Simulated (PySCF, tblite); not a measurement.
# C6H10GeN2: geometry, infrared bands and NMR shifts

What infrared bands and NMR shifts should C6H10GeN2 (`C=C[C@@]1(C#N)C[NH][GeH2][CH2]1`) show?

The runs use tblite 0.8.0 and PySCF 2.14.0, with density-fitted response routines of our own; the level of theory stands in each step. All values are computed, except where a source is named. Atoms are numbered from 0 throughout.

### 1 Starting geometry

19 atoms, charge 0, multiplicity 1; geometry from: force field or distance geometry start.

Bonds of the start (Å): C0–C1 1.35, C1–C2 1.51, C2–C3 1.46, C3–N4 1.17, C2–C5 1.56, C5–N6 1.46, N6–Ge7 1.85, Ge7–C8 1.92, C8–C2 1.54, C0–H9 1.08, C0–H10 1.08, C1–H11 1.08, C5–H12 1.12, C5–H13 1.12, N6–H14 1.05, Ge7–H15 1.55, Ge7–H16 1.55, C8–H17 1.11, C8–H18 1.11.

### 2 Optimising the geometry with GFN2-xTB

What the job is given:

```
{"job": {"kind": "relax", "xc": "GFN2-xTB", "basis": "xTB"}, "charge": 0, "multiplicity": 1}
C      2.728900    -0.163600    -0.546600
C      1.727100     0.539600     0.021400
C      0.372800    -0.067900     0.302600
C      0.509300    -1.182500     1.239900
N      0.622900    -2.072500     1.998000
C     -0.585500     1.000300     0.923600
N     -1.969800     0.529500     0.939500
Ge    -2.160800    -0.408000    -0.640300
C     -0.284700    -0.558600    -1.004800
H      2.573300    -1.195800    -0.839800
H      3.680400     0.305600    -0.722400
H      1.925000     1.563800     0.311900
H     -0.268600     1.245200     1.974400
H     -0.516600     1.942600     0.329700
H     -2.610100     1.363900     0.902600
H     -2.890100     0.445200    -1.704100
H     -2.802700    -1.797200    -0.377200
H     -0.010000    -1.604600    -1.266900
H     -0.050500     0.124300    -1.848900
```

Run with:

```bash
$ OMP_NUM_THREADS=1 python probes_run.py task.json out
```

One launch serves the whole session: the jobs run in the order shown.

Log:

```text
step      E/eV     max force
  0    -697.13767    3.778
  1    -696.95324   12.066
  2    -697.32909    1.653
  3    -697.36132    1.665
  4    -697.40596    0.511
  5    -697.44771    0.585
  6    -697.47225    0.584
  7    -697.49691    0.341
  8    -697.51573    0.374
  9    -697.53703    0.480
 10    -697.55081    0.330
 11    -697.55887    0.196
 12    -697.56370    0.144
 13    -697.56846    0.203
 14    -697.57352    0.196
 15    -697.57745    0.137
 16    -697.57970    0.087
 17    -697.58122    0.098
 18    -697.58298    0.135
 19    -697.58499    0.153
 20    -697.58658    0.106
 21    -697.58759    0.065
 22    -697.58835    0.065
 23    -697.58906    0.089
 24    -697.58970    0.073
 25    -697.59017    0.043
 26    -697.59047    0.036
 27    -697.59078    0.040
 28    -697.59106    0.040
 29    -697.59127    0.034
 30    -697.59146    0.036
 31    -697.59168    0.037
 32    -697.59194    0.034
 33    -697.59216    0.029
 34    -697.59232    0.025
 35    -697.59247    0.031
 36    -697.59266    0.037
 37    -697.59292    0.038
 38    -697.59321    0.050
 39    -697.59351    0.055
 40    -697.59380    0.048
 41    -697.59409    0.043
 42    -697.59434    0.030
 43    -697.59453    0.030
 44    -697.59468    0.028
 45    -697.59482    0.030
 46    -697.59496    0.032
 47    -697.59510    0.026
 48    -697.59522    0.022
 49    -697.59531    0.021
 50    -697.59538    0.019
 51    -697.59544    0.020
 52    -697.59551    0.019
 53    -697.59558    0.019
 54    -697.59563    0.015
 55    -697.59568    0.014
 56    -697.59572    0.016
 57    -697.59576    0.019
 58    -697.59581    0.021
 59    -697.59586    0.023
 60    -697.59591    0.023
 61    -697.59598    0.024
 62    -697.59606    0.025
 63    -697.59618    0.027
 64    -697.59631    0.026
 65    -697.59644    0.030
 66    -697.59656    0.038
 67    -697.59669    0.038
 68    -697.59681    0.030
 69    -697.59693    0.026
 70    -697.59707    0.027
 71    -697.59724    0.045
 72    -697.59743    0.050
 73    -697.59760    0.035
 74    -697.59774    0.022
 75    -697.59785    0.024
 76    -697.59796    0.034
 77    -697.59804    0.028
 78    -697.59808    0.013
 79    -697.59810    0.012
 80    -697.59812    0.015
 81    -697.59815    0.018
 82    -697.59818    0.014
 83    -697.59820    0.017
 84    -697.59824    0.018
 85    -697.59828    0.027
 86    -697.59835    0.034
 87    -697.59842    0.026
 88    -697.59848    0.016
 89    -697.59852    0.018
 90    -697.59855    0.023
 91    -697.59860    0.027
 92    -697.59864    0.019
 93    -697.59866    0.011
 94    -697.59869    0.012
 95    -697.59872    0.021
 96    -697.59879    0.032
 97    -697.59889    0.034
 98    -697.59902    0.028
 99    -697.59916    0.031
100    -697.59933    0.034
101    -697.59958    0.054
102    -697.59996    0.068
103    -697.60047    0.063
104    -697.60090    0.077
105    -697.60161    0.098
106    -697.60228    0.114
107    -697.60350    0.201
108    -697.60441    0.230
109    -697.60610    0.171
110    -697.60741    0.178
111    -697.60825    0.152
112    -697.60959    0.123
113    -697.61018    0.412
114    -697.61229    0.095
115    -697.61366    0.126
116    -697.61544    0.139
117    -697.61614    0.078
118    -697.61715    0.087
119    -697.61805    0.097
120    -697.61899    0.084
121    -697.61992    0.074
122    -697.62075    0.144
123    -697.62198    0.086
124    -697.62322    0.091
125    -697.62430    0.068
126    -697.62471    0.035
127    -697.62489    0.059
128    -697.62501    0.046
129    -697.62516    0.023
130    -697.62531    0.029
131    -697.62544    0.035
132    -697.62563    0.035
133    -697.62582    0.025
134    -697.62597    0.025
135    -697.62609    0.034
136    -697.62624    0.026
137    -697.62641    0.038
138    -697.62658    0.032
139    -697.62672    0.035
140    -697.62686    0.041
141    -697.62703    0.044
142    -697.62725    0.048
143    -697.62746    0.052
144    -697.62760    0.036
145    -697.62768    0.023
146    -697.62776    0.026
147    -697.62785    0.027
148    -697.62794    0.024
149    -697.62803    0.020
150    -697.62811    0.019
151    -697.62819    0.020
152    -697.62826    0.026
153    -697.62834    0.021
154    -697.62841    0.018
155    -697.62856    0.022
156    -697.62863    0.027
157    -697.62877    0.026
158    -697.62886    0.025
159    -697.62895    0.024
160    -697.62903    0.020
161    -697.62909    0.016
162    -697.62913    0.016
163    -697.62915    0.012
164    -697.62917    0.011
165    -697.62919    0.009
```

Step by step: (not every step is listed) (the energy doesn't fall at every step)

```
step  energy from step 0 (eV)  largest force (eV/Å)
   0                   0.0000                3.7783
   1                   0.1844               12.0661
   2                  -0.1914                1.6528
   3                  -0.2237                1.6648
   4                  -0.2683                0.5106
   5                  -0.3100                0.5849
   6                  -0.3346                0.5836
   7                  -0.3592                0.3412
   8                  -0.3781                0.3742
  23                  -0.4514                0.0893
  38                  -0.4555                0.0498
  53                  -0.4579                0.0193
  68                  -0.4591                0.0300
  83                  -0.4605                0.0169
  98                  -0.4614                0.0279
 113                  -0.4725                0.4121
 128                  -0.4873                0.0462
 143                  -0.4898                0.0519
 158                  -0.4912                0.0246
 160                  -0.4914                0.0198
 161                  -0.4914                0.0161
 162                  -0.4915                0.0162
 163                  -0.4915                0.0118
 164                  -0.4915                0.0112
 165                  -0.4915                0.0085
```

Distances of close pairs at the start and the end, largest changes first:

```
   bond  before (Å)  after (Å)  change (Å)
 Ge7–C8       1.917      1.979      +0.061
Ge7–H16       1.553      1.501      -0.051
 N6–H14       1.052      1.007      -0.045
  C3–N4       1.175      1.143      -0.031
Ge7–H15       1.546      1.515      -0.031
  C0–C1       1.349      1.320      -0.030
 N6–Ge7       1.847      1.818      -0.029
 C5–H12       1.125      1.096      -0.028
```

The end geometry stands in the next job.

### 3 Vibrational analysis with GFN2-xTB

What the job is given:

```
{"job": {"kind": "ir", "xc": "GFN2-xTB", "basis": "xTB"}, "charge": 0, "multiplicity": 1}
C      2.875204    -0.130788     0.010372
C      1.734994     0.476336    -0.258909
C      0.364502    -0.048826     0.072537
C      0.429953    -1.248524     0.878626
N      0.460813    -2.204775     1.504253
C     -0.459141     0.991207     0.860278
N     -1.829537     0.512059     0.903902
Ge    -2.294225    -0.407352    -0.594317
C     -0.414531    -0.397332    -1.211769
H      2.913242    -1.076422     0.525633
H      3.820421     0.299431    -0.273988
H      1.724754     1.425662    -0.780891
H     -0.062325     1.083737     1.877778
H     -0.358156     1.969254     0.366736
H     -2.446560     1.129251     1.407248
H     -3.260316     0.301118    -1.522131
H     -2.897120    -1.718885    -0.181699
H     -0.053354    -1.333464    -1.635461
H     -0.258421     0.387563    -1.955660
```

Log:

```text
mode    cm-1     km/mol
  1      41.3      0.11
  2      57.2      1.29
  3     128.6      1.08
  4     153.1      3.89
  5     181.4      2.12
  6     250.9      0.30
  7     283.6     20.36
  8     297.4      6.07
  9     372.9     90.27
 10     414.5      8.93
 11     428.7      9.76
 12     448.9     40.44
 13     528.0     33.66
 14     551.0     26.26
 15     587.2     24.51
 16     622.1     65.88
 17     646.8     87.36
 18     671.7     24.65
 19     686.9     57.75
 20     740.9     19.36
 21     780.0     52.97
 22     836.6    235.52
 23     903.2      9.31
 24     940.1      3.63
 25     995.5     10.00
 26    1021.5     20.71
 27    1023.3      2.26
 28    1071.9      5.40
 29    1089.1      6.78
 30    1117.5     41.12
 31    1165.1      5.99
 32    1191.8     23.76
 33    1207.9     19.86
 34    1264.5     13.73
 35    1310.9      3.72
 36    1339.7      3.91
 37    1409.0      0.63
 38    1451.0      1.97
 39    1496.2      1.85
 40    1709.0     12.38
 41    1879.2    406.47
 42    1993.3    373.09
 43    2404.5    143.51
 44    2843.7     74.06
 45    2926.7     58.14
 46    2947.4     34.47
 47    2992.7     20.50
 48    3043.3     39.34
 49    3105.6     12.26
 50    3131.5     36.14
 51    3451.7      1.54
```

The strongest bands and the atoms that carry them (share of the mass-weighted mode):

```
cm⁻¹  km/mol                        atoms
 373    90.3            H14 49 %, N6 20 %
 622    65.9  H16 37 %, H15 16 %, C1 12 %
 647    87.4  C1 21 %, H16 19 %, H15 16 %
 837   235.5           H16 49 %, H15 48 %
1879   406.5                     H15 96 %
1993   373.1                     H16 96 %
2404   143.5             C3 60 %, N4 40 %
2844    74.1                     H13 89 %
```

### 4 Nuclear shieldings: PBE0/pcSseg-1

The job, as its differences from that of step 3:

```diff
@@ -1,2 +1,2 @@
-{"job": {"kind": "ir", "xc": "GFN2-xTB", "basis": "xTB"}, "charge": 0, "multiplicity": 1}
+{"job": {"kind": "nmr", "xc": "PBE0", "basis": "pcSseg-1"}, "charge": 0, "multiplicity": 1}
 C      2.875204    -0.130788     0.010372
```

Method: GIAO PBE0/pcSseg-1 NMR shielding, non-relativistic, gas phase.

Log:

```text
coarse grid: 73456 points
cycle   1  E = -2420.0724765922  dE =  6.219e-01  |g| = 1.003e+00  |ddm| = 4.204e+00
cycle   2  E = -2419.9222414521  dE =  1.502e-01  |g| = 1.287e+00  |ddm| = 1.504e+00
cycle   3  E = -2420.1562179665  dE = -2.340e-01  |g| = 3.789e-01  |ddm| = 1.127e+00
cycle   4  E = -2420.1846056333  dE = -2.839e-02  |g| = 1.037e-01  |ddm| = 3.262e-01
cycle   5  E = -2420.1864824997  dE = -1.877e-03  |g| = 2.994e-02  |ddm| = 9.786e-02
cycle   6  E = -2420.1866718792  dE = -1.894e-04  |g| = 5.171e-03  |ddm| = 2.995e-02
cycle   7  E = -2420.1866766248  dE = -4.746e-06  |g| = 1.494e-03  |ddm| = 6.962e-03
final grid: 155992 points
cycle   8  E = -2420.1866250364  dE =  6.825e-08  |g| = 1.739e-03  |ddm| = 4.529e-03
cycle   9  E = -2420.1866244426  dE =  5.937e-07  |g| = 2.397e-03  |ddm| = 4.412e-03
cycle  10  E = -2420.1866257063  dE = -1.264e-06  |g| = 3.722e-04  |ddm| = 2.507e-03
cycle  11  E = -2420.1866257368  dE = -3.049e-08  |g| = 1.077e-04  |ddm| = 3.756e-04
cycle  12  E = -2420.1866257391  dE = -2.340e-09  |g| = 1.959e-05  |ddm| = 8.721e-05
cycle  13  E = -2420.1866257392  dE = -6.821e-11  |g| = 4.559e-06  |ddm| = 1.648e-05
converged SCF energy = -2420.1866257392

GIAO shielding tensors (ppm)
atom      isotropic    diamagn.    paramagn.     s11        s22        s33       span
  0 C       61.882     253.052    -191.170    -52.619     71.301    166.965    219.584
  1 C       41.154     251.459    -210.305    -77.833     58.582    142.712    220.545
  2 C      140.941     248.981    -108.040    129.430    136.423    156.971     27.542
  3 C       59.915     261.239    -201.325    -61.579    -53.733    295.056    356.635
  4 N      -37.274     342.079    -379.353   -216.838   -173.310    278.327    495.164
  5 C      124.958     243.955    -118.997    101.652    124.107    149.114     47.462
  6 N      249.318     323.228     -73.910    192.532    237.039    318.383    125.852
  7 Ge    1385.697    2755.570   -1369.873   1299.461   1329.684   1527.945    228.484
  8 C      160.119     248.341     -88.222    140.321    151.448    188.589     48.268
  9 H       25.440      31.040      -5.600     21.912     23.936     30.472      8.560
 10 H       26.079      27.653      -1.574     23.114     24.991     30.132      7.017
 11 H       25.848      31.245      -5.397     23.541     24.196     29.807      6.266
 12 H       28.064      30.292      -2.228     23.564     27.093     33.534      9.971
 13 H       28.636      31.592      -2.956     23.040     27.500     35.367     12.327
 14 H       31.726      31.283       0.442     21.055     28.527     45.595     24.540
 15 H       26.629      28.235      -1.606     19.891     20.828     39.169     19.279
 16 H       26.532      28.727      -2.195     19.586     21.144     38.867     19.280
 17 H       30.074      30.651      -0.576     25.787     28.126     36.310     10.522
 18 H       30.463      31.079      -0.616     24.824     28.772     37.794     12.970
```

Wall time 60 s (1 thread of Arm Neoverse V1, shared host); peak memory 0.98 GiB.

Shifts follow as δ = σ(reference) − σ, with reference shieldings (ppm) from runs at the same level and on the same kind of geometry: 1H TMS 31.72, 13C TMS 186.9, 15N NH3 267.7, 73Ge GeMe4 1331. The references are single molecules in the gas phase, so shifts against H2O, NH3, PH3, H3PO4 or CFCl3 are not on the usual liquid scales and can be off by tens of ppm.

```
atoms                                                   environment  σ (ppm)  δ (ppm)
   C1                                                     alkene CH     41.2    145.8
   C3                                                nitrile carbon     59.9    127.0
   C0                                          terminal =CH2 carbon     61.9    125.0
   C5                                           sp3 CH2 bonded to N    125.0     62.0
   C2                                 allylic quaternary sp3 carbon    140.9     46.0
   C8                                          sp3 CH2 bonded to Ge    160.1     26.8
   H9                            hydrogen on a terminal =CH2 carbon    25.44     6.28
  H11                                      hydrogen on an alkene CH    25.85     5.87
  H10                            hydrogen on a terminal =CH2 carbon    26.08     5.64
  H16  hydrogen on a germanium bonded to C, N, in a 5-membered ring    26.53     5.18
  H15  hydrogen on a germanium bonded to C, N, in a 5-membered ring    26.63     5.09
  H12                            hydrogen on an sp3 CH2 bonded to N    28.06     3.65
  H13                            hydrogen on an sp3 CH2 bonded to N    28.64     3.08
  H17                           hydrogen on an sp3 CH2 bonded to Ge    30.07     1.64
  H18                           hydrogen on an sp3 CH2 bonded to Ge    30.46     1.25
  H14  hydrogen on a nitrogen bonded to C, Ge, in a 5-membered ring    31.73    -0.01
   N4                                              nitrile nitrogen    -37.3    305.0
   N6             nitrogen bonded to C, Ge, H, in a 5-membered ring    249.3     18.4
  Ge7           germanium bonded to C, N, 2 H, in a 5-membered ring     1386      -55
```

Charges from the same density, by scheme (e):

```
atoms  Mulliken    IAO  Hirshfeld  ESP fit
   C0     -0.10  -0.31      -0.09    -0.36
   C1     -0.08  -0.14      -0.04    -0.35
   C2     -0.67   0.00       0.03     0.30
   C3      0.26   0.14       0.09     0.41
   N4     -0.24  -0.25      -0.22    -0.49
   C5      0.19  -0.13      -0.03    -0.09
   N6     -0.71  -0.66      -0.26    -0.73
  Ge7      0.62   0.75       0.38     0.52
   C8     -0.31  -0.50      -0.15    -0.47
```

Mayer bond orders: C0–C1 2.01, C1–C2 1.00, C2–C3 0.92, C3–N4 3.05, C2–C5 0.96, C5–N6 0.97, N6–Ge7 0.87, Ge7–C8 0.93, C8–C2 0.98.

Ring of atoms C2, C5, N6, Ge7, C8: NICS(0) -6.9, NICS(1) -3.4, NICS(1)zz -4.2 ppm (means of both faces).

### 5 What came out

```
                                 quantity                                                            value
strongest single infrared mode (GFN2-xTB)                                            1879 cm⁻¹, 406 km/mol
             zero-point energy (GFN2-xTB)                                                    88.8 kcal/mol
   13C shifts against TMS (PBE0/pcSseg-1)                        145.8, 127.0, 125.0, 62.0, 46.0, 26.8 ppm
    1H shifts against TMS (PBE0/pcSseg-1)  6.28, 5.87, 5.64, 5.18, 5.09, 3.65, 3.08, 1.64, 1.25, -0.01 ppm
   15N shifts against NH3 (PBE0/pcSseg-1)                                                  305.0, 18.4 ppm
73Ge shifts against GeMe4 (PBE0/pcSseg-1)                                                          -55 ppm
```

What this shows: The optimisation took 165 steps and gained 0.492 eV; among the close pairs (by a distance rule), Ge7–C8 changed most, from 1.917 to 1.979 Å. All 51 modes are real, so the xTB geometry is a minimum. The strongest single mode, at 1879 cm⁻¹, moves mainly H15. GFN2-xTB is a fitted tight-binding method: band positions and strengths are rough. Its intensities can rank the bands wrongly. The most deshielded carbon is C1 (alkene CH), at 145.8 ppm: an sp2 carbon of a C=C bond. At PBE0/pcSseg-1: Shielding is most anisotropic at N4 (span 495 ppm, paramagnetic term -379 ppm). Spin-orbit coupling is left out, which matters for shieldings and couplings at and beside the heavy atoms.
